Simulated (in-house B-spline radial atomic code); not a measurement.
**At¹⁰⁺: ionisation energy by several methods**

Wanted: one ionisation energy, At¹⁰⁺ to configuration [Xe] 4f14 5d6, up the ladder of functionals.

Program: in-house B-spline radial atomic code version 1. Level of theory: Dirac-Coulomb, several functionals; spherical all-electron atom at the radial basis limit. These are calculated values, not measurements, unless marked.

### 1 What is computed

```
element       : astatine (Z = 85)
charge        : +10
electrons     : 75
configuration : [Xe] 4f14 5d7
nucleus       : Fermi, rms radius 5.539 fm
```

The outer shells:

[Xe] 4f14 5d7
```
[Xe] core
4f [↑↓][↑↓][↑↓][↑↓][↑↓][↑↓][↑↓]
5d [↑↓][↑↓][↑ ][↑ ][↑ ]
```

The boxes only draw the filling; these runs are spin-restricted and spherical.

### 2 PW91

The run's settings:

```ini
Z = 85
electrons = 75.0
configuration = [Xe] 4f14 5d7
hamiltonian = dirac
method = pw91,pw91
spin_polarised = False
nucleus = fermi
rms_radius = 5.539118752509976
mass_number = 210
atomic_mass = 209.987147423
speed_of_light = 137.035999084
```

Results of the run (chosen fields of its result record, rounded):

```text
{
  "status": "converged",
  "scf [iteration, energy, orbital gradient]": [
    [1, -22880.8137956, 1.23],
    [2, -22889.2161122, 0.484],
    [3, -22893.3063205, 0.104],
    [4, -22893.4126827, 0.0328],
    [5, -22893.4254039, 0.0103],
    [6, -22893.4265433, 0.000916],
    [7, -22893.4265543, 0.000335],
    [8, -22893.4265559, 2.62e-06],
    [9, -22893.4265559, 3.89e-07]
  ],
  "energy [hartree]": {"total": -22893.4265559, "kinetic": 26993.7944433, "nuclear": -57781.2175062, "coulomb": 8305.98671829, "xc": -411.990211264},
  "breit [hartree]": {"gaunt": 31.54079, "retardation": -3.34289, "frequency_dependence": -0.6681027},
  "qed [hartree]": {"self_energy": 24.30534, "uehling": -5.411949, "wichmann_kroll": 0.2611962},
  "recoil [hartree]": 0.03519753,
  "total_with_corrections [hartree]": -22846.7069683,
  "orbitals [hartree, bohr; first row names the columns]": [
    ["name", "occ", "eps", "<r>", "<r^2>", "<1/r>", "r_max", "density_at_nucleus", "small_component", "breit_shift", "self_energy", "hyperfine_A/g_I (MHz)"],
    ["1s1/2", 2.0, -3522.0381, 0.015291, 0.00032539, 107.14, 0.0093013, 1281800.0, 0.10606, 14.277, 9.4132, 302200000.0],
    ["2s1/2", 2.0, -642.78386, 0.063592, 0.0048554, 26.671, 0.054561, 203390.0, 0.024629, 1.9237, 1.4878, 44657000.0],
    ["2p1/2", 2.0, -618.73916, 0.051955, 0.0033943, 26.638, 0.03964, 18010.0, 0.024758, 3.0362, 0.16365, 14585000.0],
    ["2p3/2", 4.0, -523.17308, 0.061252, 0.0045702, 20.804, 0.047705, "-", 0.021537, 1.9815, 0.19258, 1227200.0],
    ["3s1/2", 2.0, -161.20775, 0.1653, 0.031412, 9.7678, 0.15357, 47473.0, 0.0083443, 0.45106, 0.35143, 10309000.0],
    ["3p1/2", 2.0, -150.23523, 0.15591, 0.028427, 9.6824, 0.14275, 4726.8, 0.0082991, 0.67414, 0.051155, 3414600.0],
    ["3p3/2", 4.0, -128.68768, 0.17279, 0.034686, 8.1509, 0.15895, "-", 0.0073591, 0.4461, 0.052595, 286680.0],
    ["3d3/2", 4.0, -110.69332, 0.14973, 0.026313, 8.0526, 0.12305, "-", 0.0072491, 0.38745, -0.0010861, 150740.0],
    ["3d5/2", 6.0, -106.16064, 0.15481, 0.028, 7.7204, 0.12743, "-", 0.0070026, 0.30457, 0.0094982, 57572.0],
    ["4s1/2", 2.0, -42.368051, 0.36296, 0.14885, 4.1654, 0.3439, 12496.0, 0.002925, 0.12208, 0.092053, 2706100.0],
    ["4p1/2", 2.0, -37.536686, 0.36298, 0.15005, 4.0577, 0.34074, 1233.7, 0.0028292, 0.17228, 0.012881, 869360.0],
    ["4p3/2", 4.0, -32.146988, 0.3979, 0.17989, 3.5292, 0.37311, "-", 0.0024673, 0.11032, 0.012996, 71724.0],
    ["4d3/2", 4.0, -24.281866, 0.39938, 0.18406, 3.3393, 0.36292, "-", 0.0022643, 0.085402, -2.2445e-05, 34084.0],
    ["4d5/2", 6.0, -23.275205, 0.4103, 0.19403, 3.2231, 0.37258, "-", 0.0021729, 0.065914, 0.0022951, 12905.0],
    ["5s1/2", 2.0, -12.41584, 0.77789, 0.67582, 1.7988, 0.73287, 2938.1, 0.00086523, 0.029421, 0.021619, 635870.0],
    ["5p1/2", 2.0, -10.652575, 0.81656, 0.74754, 1.6911, 0.76099, 269.98, 0.00078444, 0.037574, 0.0027959, 189180.0],
    ["5p3/2", 4.0, -9.4868361, 0.89112, 0.88908, 1.5081, 0.83132, "-", 0.00067786, 0.023653, 0.0028045, 15524.0],
    ["4f5/2", 6.0, -13.021447, 0.41283, 0.20193, 2.9155, 0.32485, "-", 0.0018243, 0.040588, -0.00045809, 5998.7],
    ["4f7/2", 8.0, -12.780799, 0.41858, 0.20746, 2.8717, 0.3292, "-", 0.0017873, 0.032098, 0.00036547, 3195.4],
    ["5d3/2", 2.8, -6.8719603, 1.0104, 1.1522, 1.3016, 0.91858, "-", 0.00052614, 0.014515, 2.7549e-06, 5999.8],
    ["5d5/2", 4.2, -6.6959563, 1.0348, 1.2078, 1.2651, 0.94162, "-", 0.0005052, 0.011079, 0.00040977, 2275.9]
  ],
  "sum_r [bohr^k]": {"-1": 679.8559, "1": 30.22526, "2": 21.35812},
  "density_at_nucleus [bohr^-3]": 3144732.0,
  "radius_at_0.001 [bohr]": 2.348,
  "radius_enclosing [bohr]": {"0.5": 0.3096, "0.9": 0.9077, "0.99": 1.503},
  "slater [hartree]": {
    "F0(5p1/2,5p1/2)": 1.0991,
    "F0(5p1/2,5p3/2)": 1.0488,
    "G2(5p1/2,5p3/2)": 0.54778,
    "F0(5p1/2,5d3/2)": 0.97333,
    "G1(5p1/2,5d3/2)": 0.59872,
    "F0(5p1/2,5d5/2)": 0.95808,
    "G3(5p1/2,5d5/2)": 0.36,
    "F0(5p3/2,5p3/2)": 1.0071,
    "F2(5p3/2,5p3/2)": 0.5462,
    "F0(5p3/2,5d3/2)": 0.9414,
    "F2(5p3/2,5d3/2)": 0.49971,
    "G1(5p3/2,5d3/2)": 0.63024,
    "G3(5p3/2,5d3/2)": 0.39843,
    "F0(5p3/2,5d5/2)": 0.92809,
    "F2(5p3/2,5d5/2)": 0.48949,
    "G1(5p3/2,5d5/2)": 0.61148,
    "G3(5p3/2,5d5/2)": 0.38644,
    "F0(5d3/2,5d3/2)": 0.88892,
    "F2(5d3/2,5d3/2)": 0.47558,
    "F0(5d3/2,5d5/2)": 0.87818,
    "F2(5d3/2,5d5/2)": 0.46976,
    "G2(5d3/2,5d5/2)": 0.46881,
    "G4(5d3/2,5d5/2)": 0.31996,
    "F0(5d5/2,5d5/2)": 0.86795,
    "F2(5d5/2,5d5/2)": 0.46487,
    "F4(5d5/2,5d5/2)": 0.31727
  },
  "ionisation_energy [hartree]": 7.15905849,
  "ionisation_energy_with_corrections [hartree]": 7.15751895
}
```

Run time: 1.6 s. Hardware: 1 thread, shared host.

The run also solves the next ion with the same method; the record keeps the difference, ionisation_energy. radius_at_0.001 is where the density falls to 0.001 electrons per bohr³.

Radial density 4πr²n(r) and radial functions P(r) = rR(r):

| r (bohr) | 4πr²n | 5p3/2 | 5d5/2 |
| --- | --- | --- | --- |
| 0.00149 | 26.21 | 0.0045 | 0.0000 |
| 0.00225 | 44.01 | 0.0094 | 0.0001 |
| 0.00339 | 68.98 | 0.0196 | 0.0003 |
| 0.00510 | 98.03 | 0.0395 | 0.0010 |
| 0.00769 | 121.4 | 0.0768 | 0.0031 |
| 0.0116 | 125.7 | 0.1407 | 0.0093 |
| 0.0175 | 113.8 | 0.2339 | 0.0264 |
| 0.0263 | 120.2 | 0.3295 | 0.0685 |
| 0.0397 | 155.1 | 0.3413 | 0.1591 |
| 0.0599 | 149.5 | 0.1310 | 0.3049 |
| 0.0902 | 129.7 | -0.2924 | 0.4246 |
| 0.136 | 152.7 | -0.4797 | 0.2934 |
| 0.205 | 97.69 | 0.0963 | -0.2209 |
| 0.309 | 103.4 | 0.7185 | -0.6204 |
| 0.466 | 68.40 | 0.0246 | -0.1320 |
| 0.702 | 30.28 | -1.1382 | 0.8545 |
| 1.06 | 16.61 | -1.0433 | 1.1030 |
| 1.59 | 2.452 | -0.3165 | 0.5315 |
| 2.40 | 0.05300 | -0.0264 | 0.0881 |
| 3.62 | 6.083e-05 | -0.0004 | 0.0031 |

On the record's full grid the radial density has clear maxima near r = 0.0095, 0.049, 0.14, 0.31 bohr.

### 3 PBE

Changes to the settings of step 2:

```diff
@@ -4,3 +4,3 @@
 hamiltonian = dirac
-method = pw91,pw91
+method = pbe,pbe
 spin_polarised = False
```

Results of the run:

```text
{
  "status": "converged",
  "scf [iteration, energy, orbital gradient]": [
    [1, -22878.8398997, 1.22],
    [2, -22887.2609439, 0.485],
    [3, -22891.3169844, 0.104],
    [4, -22891.4227375, 0.0327],
    [5, -22891.4354359, 0.0101],
    [6, -22891.4365561, 0.000938],
    [7, -22891.4365676, 0.000323],
    [8, -22891.4365691, 2.6e-06],
    [9, -22891.4365691, 3.16e-07]
  ],
  "energy [hartree]": {"total": -22891.4365691, "kinetic": 26991.4774038, "nuclear": -57778.4683384, "coulomb": 8305.53539095, "xc": -409.981025388},
  "breit [hartree]": {"gaunt": 31.53643, "retardation": -3.342229, "frequency_dependence": -0.6679554},
  "qed [hartree]": {"self_energy": 24.30454, "uehling": -5.411782, "wichmann_kroll": 0.2611871},
  "recoil [hartree]": 0.03519663,
  "total_with_corrections [hartree]": -22844.7211826,
  "orbitals [hartree, bohr; first row names the columns]": [
    ["name", "occ", "eps", "<r>"],
    ["1s1/2", 2.0, -3521.7712, 0.015291],
    ["2s1/2", 2.0, -642.72499, 0.063593],
    ["2p1/2", 2.0, -618.64925, 0.051959],
    ["2p3/2", 4.0, -523.1067, 0.061255],
    ["3s1/2", 2.0, -161.19194, 0.1653],
    ["3p1/2", 2.0, -150.21123, 0.15592],
    ["3p3/2", 4.0, -128.66853, 0.1728],
    ["3d3/2", 4.0, -110.6749, 0.14974],
    ["3d5/2", 6.0, -106.14327, 0.15482],
    ["4s1/2", 2.0, -42.36471, 0.36297],
    ["4p1/2", 2.0, -37.530181, 0.363],
    ["4p3/2", 4.0, -32.142765, 0.39789],
    ["4d3/2", 4.0, -24.276211, 0.39938],
    ["4d5/2", 6.0, -23.269898, 0.4103],
    ["5s1/2", 2.0, -12.4105, 0.77807],
    ["5p1/2", 2.0, -10.647131, 0.81677],
    ["5p3/2", 4.0, -9.4833047, 0.8912],
    ["4f5/2", 6.0, -13.015364, 0.41285],
    ["4f7/2", 8.0, -12.774794, 0.4186],
    ["5d3/2", 2.8, -6.8683096, 1.0103],
    ["5d5/2", 4.2, -6.6924768, 1.0346]
  ],
  "sum_r [bohr^k]": {"-1": 679.8236, "1": 30.22563, "2": 21.35615},
  "ionisation_energy [hartree]": 7.15540634,
  "ionisation_energy_with_corrections [hartree]": 7.15387477
}
```

Wall time 1.6 s (1 thread, shared host).

### 4 LDA (VWN5)

Changes to the settings of step 3:

```diff
@@ -4,3 +4,3 @@
 hamiltonian = dirac
-method = pbe,pbe
+method = lda,vwn
 spin_polarised = False
```

Results of the run:

```text
{
  "status": "converged",
  "scf [iteration, energy, orbital gradient]": [
    [1, -22866.668379, 1.25],
    [2, -22875.0298978, 0.478],
    [3, -22879.1948817, 0.109],
    [4, -22879.3052683, 0.0338],
    [5, -22879.3187211, 0.0111],
    [6, -22879.3199427, 0.000828],
    [7, -22879.3199513, 0.000388],
    [8, -22879.3199533, 3.39e-06],
    [9, -22879.3199533, 3.34e-07]
  ],
  "energy [hartree]": {"total": -22879.3199533, "kinetic": 26968.9444483, "nuclear": -57754.8356911, "coulomb": 8304.32359959, "xc": -397.752310147},
  "breit [hartree]": {"gaunt": 31.50955, "retardation": -3.341114, "frequency_dependence": -0.667111},
  "qed [hartree]": {"self_energy": 24.2578, "uehling": -5.399441, "wichmann_kroll": 0.260707},
  "recoil [hartree]": 0.0351672,
  "total_with_corrections [hartree]": -22832.6643883,
  "orbitals [hartree, bohr; first row names the columns]": [
    ["name", "occ", "eps", "<r>"],
    ["1s1/2", 2.0, -3519.0891, 0.015301],
    ["2s1/2", 2.0, -642.31287, 0.06363],
    ["2p1/2", 2.0, -618.45282, 0.051975],
    ["2p3/2", 4.0, -523.01043, 0.061269],
    ["3s1/2", 2.0, -161.08433, 0.16543],
    ["3p1/2", 2.0, -150.16928, 0.15599],
    ["3p3/2", 4.0, -128.65337, 0.17288],
    ["3d3/2", 4.0, -110.68668, 0.14977],
    ["3d5/2", 6.0, -106.15682, 0.15485],
    ["4s1/2", 2.0, -42.313213, 0.36321],
    ["4p1/2", 2.0, -37.508123, 0.36311],
    ["4p3/2", 4.0, -32.117153, 0.39824],
    ["4d3/2", 4.0, -24.276156, 0.39957],
    ["4d5/2", 6.0, -23.268959, 0.41055],
    ["5s1/2", 2.0, -12.422876, 0.77742],
    ["5p1/2", 2.0, -10.66326, 0.81592],
    ["5p3/2", 4.0, -9.4887944, 0.89122],
    ["4f5/2", 6.0, -13.034222, 0.41287],
    ["4f7/2", 8.0, -12.793429, 0.41863],
    ["5d3/2", 2.8, -6.8786604, 1.0106],
    ["5d5/2", 4.2, -6.7016553, 1.0351]
  ],
  "sum_r [bohr^k]": {"-1": 679.5452, "1": 30.23156, "2": 21.3673},
  "ionisation_energy [hartree]": 7.16540632,
  "ionisation_energy_with_corrections [hartree]": 7.16383508
}
```

Wall time 1.8 s (1 thread, shared host).

### 5 exchange-only LDA

Changes to the settings of step 4:

```diff
@@ -4,3 +4,3 @@
 hamiltonian = dirac
-method = lda,vwn
+method = lda,
 spin_polarised = False
```

Results of the run:

```text
{
  "status": "converged",
  "scf [iteration, energy, orbital gradient]": [
    [1, -22858.3865902, 1.25],
    [2, -22866.6415732, 0.474],
    [3, -22870.7800492, 0.108],
    [4, -22870.8897859, 0.0335],
    [5, -22870.9030663, 0.0111],
    [6, -22870.904301, 0.000792],
    [7, -22870.9043091, 0.000391],
    [8, -22870.9043111, 3e-06],
    [9, -22870.9043111, 2.91e-07]
  ],
  "energy [hartree]": {"total": -22870.9043111, "kinetic": 26966.6814962, "nuclear": -57750.6068923, "coulomb": 8302.29837419, "xc": -389.277289283},
  "breit [hartree]": {"gaunt": 31.50707, "retardation": -3.340733, "frequency_dependence": -0.6670674},
  "qed [hartree]": {"self_energy": 24.25743, "uehling": -5.399371, "wichmann_kroll": 0.2607037},
  "recoil [hartree]": 0.035149,
  "total_with_corrections [hartree]": -22824.2511243,
  "orbitals [hartree, bohr; first row names the columns]": [
    ["name", "occ", "eps", "<r>"],
    ["1s1/2", 2.0, -3518.9509, 0.015301],
    ["2s1/2", 2.0, -642.19842, 0.06363],
    ["2p1/2", 2.0, -618.33551, 0.051976],
    ["2p3/2", 4.0, -522.89607, 0.061269],
    ["3s1/2", 2.0, -160.9833, 0.16543],
    ["3p1/2", 2.0, -150.06735, 0.15599],
    ["3p3/2", 4.0, -128.55297, 0.17288],
    ["3d3/2", 4.0, -110.58497, 0.14978],
    ["3d5/2", 6.0, -106.05558, 0.15486],
    ["4s1/2", 2.0, -42.219956, 0.36324],
    ["4p1/2", 2.0, -37.414886, 0.36314],
    ["4p3/2", 4.0, -32.024958, 0.39828],
    ["4d3/2", 4.0, -24.184247, 0.39963],
    ["4d5/2", 6.0, -23.177385, 0.41062],
    ["5s1/2", 2.0, -12.341472, 0.77774],
    ["5p1/2", 2.0, -10.582758, 0.81638],
    ["5p3/2", 4.0, -9.4100285, 0.89191],
    ["4f5/2", 6.0, -12.943424, 0.41301],
    ["4f7/2", 8.0, -12.702794, 0.41878],
    ["5d3/2", 2.8, -6.8032468, 1.0122],
    ["5d5/2", 4.2, -6.6269228, 1.0369]
  ],
  "sum_r [bohr^k]": {"-1": 679.4955, "1": 30.25125, "2": 21.4098},
  "ionisation_energy [hartree]": 7.09002957,
  "ionisation_energy_with_corrections [hartree]": 7.08846099
}
```

Wall time 1.6 s (1 thread, shared host).

### 6 BLYP

Changes to the settings of step 5:

```diff
@@ -4,3 +4,3 @@
 hamiltonian = dirac
-method = lda,
+method = b88,lyp
 spin_polarised = False
```

Results of the run:

```text
{
  "status": "converged",
  "scf [iteration, energy, orbital gradient]": [
    [1, -22880.0322432, 1.23],
    [2, -22888.3606888, 0.48],
    [3, -22892.4840285, 0.104],
    [4, -22892.5912833, 0.0325],
    [5, -22892.6038822, 0.0104],
    [6, -22892.6050675, 0.000868],
    [7, -22892.605078, 0.000336],
    [8, -22892.6050795, 1.92e-06],
    [9, -22892.6050795, 2.41e-07]
  ],
  "energy [hartree]": {"total": -22892.6050795, "kinetic": 26993.8653531, "nuclear": -57780.5350894, "coulomb": 8305.21194773, "xc": -411.147290837},
  "breit [hartree]": {"gaunt": 31.54127, "retardation": -3.342934, "frequency_dependence": -0.6681116},
  "qed [hartree]": {"self_energy": 24.30634, "uehling": -5.412222, "wichmann_kroll": 0.2612045},
  "recoil [hartree]": 0.0351954,
  "total_with_corrections [hartree]": -22845.884342,
  "orbitals [hartree, bohr; first row names the columns]": [
    ["name", "occ", "eps", "<r>"],
    ["1s1/2", 2.0, -3522.0763, 0.015291],
    ["2s1/2", 2.0, -642.78442, 0.063591],
    ["2p1/2", 2.0, -618.73812, 0.051954],
    ["2p3/2", 4.0, -523.17004, 0.061252],
    ["3s1/2", 2.0, -161.1924, 0.16531],
    ["3p1/2", 2.0, -150.22029, 0.15591],
    ["3p3/2", 4.0, -128.67267, 0.17279],
    ["3d3/2", 4.0, -110.68, 0.14973],
    ["3d5/2", 6.0, -106.14701, 0.15481],
    ["4s1/2", 2.0, -42.347618, 0.36298],
    ["4p1/2", 2.0, -37.517326, 0.36299],
    ["4p3/2", 4.0, -32.127191, 0.39794],
    ["4d3/2", 4.0, -24.264087, 0.39941],
    ["4d5/2", 6.0, -23.257408, 0.41035],
    ["5s1/2", 2.0, -12.401908, 0.77775],
    ["5p1/2", 2.0, -10.638379, 0.8165],
    ["5p3/2", 4.0, -9.4713033, 0.89136],
    ["4f5/2", 6.0, -13.004968, 0.41288],
    ["4f7/2", 8.0, -12.764338, 0.41863],
    ["5d3/2", 2.8, -6.8583813, 1.0117],
    ["5d5/2", 4.2, -6.6826174, 1.0363]
  ],
  "sum_r [bohr^k]": {"-1": 679.8479, "1": 30.23717, "2": 21.38831},
  "ionisation_energy [hartree]": 7.14561347,
  "ionisation_energy_with_corrections [hartree]": 7.1440581
}
```

Wall time 1.5 s (1 thread, shared host).

### 7 RPBE

Changes to the settings of step 6:

```diff
@@ -4,3 +4,3 @@
 hamiltonian = dirac
-method = b88,lyp
+method = rpbe,pbe
 spin_polarised = False
```

Results of the run:

```text
{
  "status": "converged",
  "scf [iteration, energy, orbital gradient]": [
    [1, -22879.4851237, 1.22],
    [2, -22887.9402953, 0.488],
    [3, -22891.9664677, 0.103],
    [4, -22892.0706946, 0.0327],
    [5, -22892.0832035, 0.00995],
    [6, -22892.0842949, 0.000952],
    [7, -22892.0843068, 0.000334],
    [8, -22892.0843083, 2.5e-06],
    [9, -22892.0843083, 4.45e-07]
  ],
  "energy [hartree]": {"total": -22892.0843083, "kinetic": 26992.7774375, "nuclear": -57779.9109133, "coulomb": 8305.68743218, "xc": -410.638264748},
  "breit [hartree]": {"gaunt": 31.53688, "retardation": -3.34201, "frequency_dependence": -0.6679385},
  "qed [hartree]": {"self_energy": 24.3095, "uehling": -5.413135, "wichmann_kroll": 0.2612329},
  "recoil [hartree]": 0.03519981,
  "total_with_corrections [hartree]": -22845.3645827,
  "orbitals [hartree, bohr; first row names the columns]": [
    ["name", "occ", "eps", "<r>"],
    ["1s1/2", 2.0, -3521.8776, 0.015291],
    ["2s1/2", 2.0, -642.74586, 0.063591],
    ["2p1/2", 2.0, -618.62576, 0.05196],
    ["2p3/2", 4.0, -523.08974, 0.061256],
    ["3s1/2", 2.0, -161.19676, 0.1653],
    ["3p1/2", 2.0, -150.20462, 0.15592],
    ["3p3/2", 4.0, -128.6627, 0.17279],
    ["3d3/2", 4.0, -110.6698, 0.14974],
    ["3d5/2", 6.0, -106.1383, 0.15482],
    ["4s1/2", 2.0, -42.366786, 0.36295],
    ["4p1/2", 2.0, -37.528262, 0.363],
    ["4p3/2", 4.0, -32.141835, 0.39786],
    ["4d3/2", 4.0, -24.273817, 0.39936],
    ["4d5/2", 6.0, -23.267605, 0.41027],
    ["5s1/2", 2.0, -12.408349, 0.77823],
    ["5p1/2", 2.0, -10.6447, 0.81692],
    ["5p3/2", 4.0, -9.4825378, 0.89112],
    ["4f5/2", 6.0, -13.01164, 0.41285],
    ["4f7/2", 8.0, -12.771087, 0.4186],
    ["5d3/2", 2.8, -6.8666737, 1.01],
    ["5d5/2", 4.2, -6.6908481, 1.0342]
  ],
  "sum_r [bohr^k]": {"-1": 679.8406, "1": 30.22261, "2": 21.34901},
  "ionisation_energy [hartree]": 7.15376342,
  "ionisation_energy_with_corrections [hartree]": 7.1522429
}
```

Run time: 1.6 s. Hardware: 1 thread, shared host.

### 8 Results

| method | rung | total energy (hartree) | ΔSCF (eV) | with Breit, QED, recoil (eV) | −ε highest (eV) | corrected ΔSCF less tabulated (eV) |
| --- | --- | --- | --- | --- | --- | --- |
| LDA (VWN5) | LDA | -22879.3200 | 194.98 | 194.94 | 182.36 (5d5/2) | +2.84 |
| exchange-only LDA | LDA | -22870.9043 | 192.93 | 192.89 | 180.33 (5d5/2) | +0.79 |
| PW91 | GGA | -22893.4266 | 194.81 | 194.77 | 182.21 (5d5/2) | +2.67 |
| PBE | GGA | -22891.4366 | 194.71 | 194.67 | 182.11 (5d5/2) | +2.57 |
| BLYP | GGA | -22892.6051 | 194.44 | 194.40 | 181.84 (5d5/2) | +2.30 |
| RPBE | GGA | -22892.0843 | 194.66 | 194.62 | 182.07 (5d5/2) | +2.52 |

Against the tabulated ionisation energy, 192.1 ± 2.4 eV (tabulated theoretical; NIST Atomic Spectra Database), the best here is exchange-only LDA (+0.79 eV) and the worst LDA (VWN5) (+2.84 eV, or 1.5 %). The table's own uncertainty exceeds the spread between the methods, so their order is not settled. PBE is off by +2.57 eV. Open shells are averaged (over orientations, and over spins where the run is restricted), while tables refer to the lowest levels. For the semilocal functionals minus the highest level recovers only 93 to 94 % of their own ΔSCF value, a mark of self-interaction.

Cost against accuracy (CPU time on one thread of a shared host; * marks runs that also wrote radial tables):

| method | CPU time | miss (eV) |
| --- | --- | --- |
| BLYP | 1.5 s | +2.30 |
| exchange-only LDA | 1.6 s | +0.79 |
| RPBE | 1.6 s | +2.52 |
| PW91* | 1.6 s | +2.67 |
| PBE* | 1.6 s | +2.57 |
| LDA (VWN5)* | 1.8 s | +2.84 |
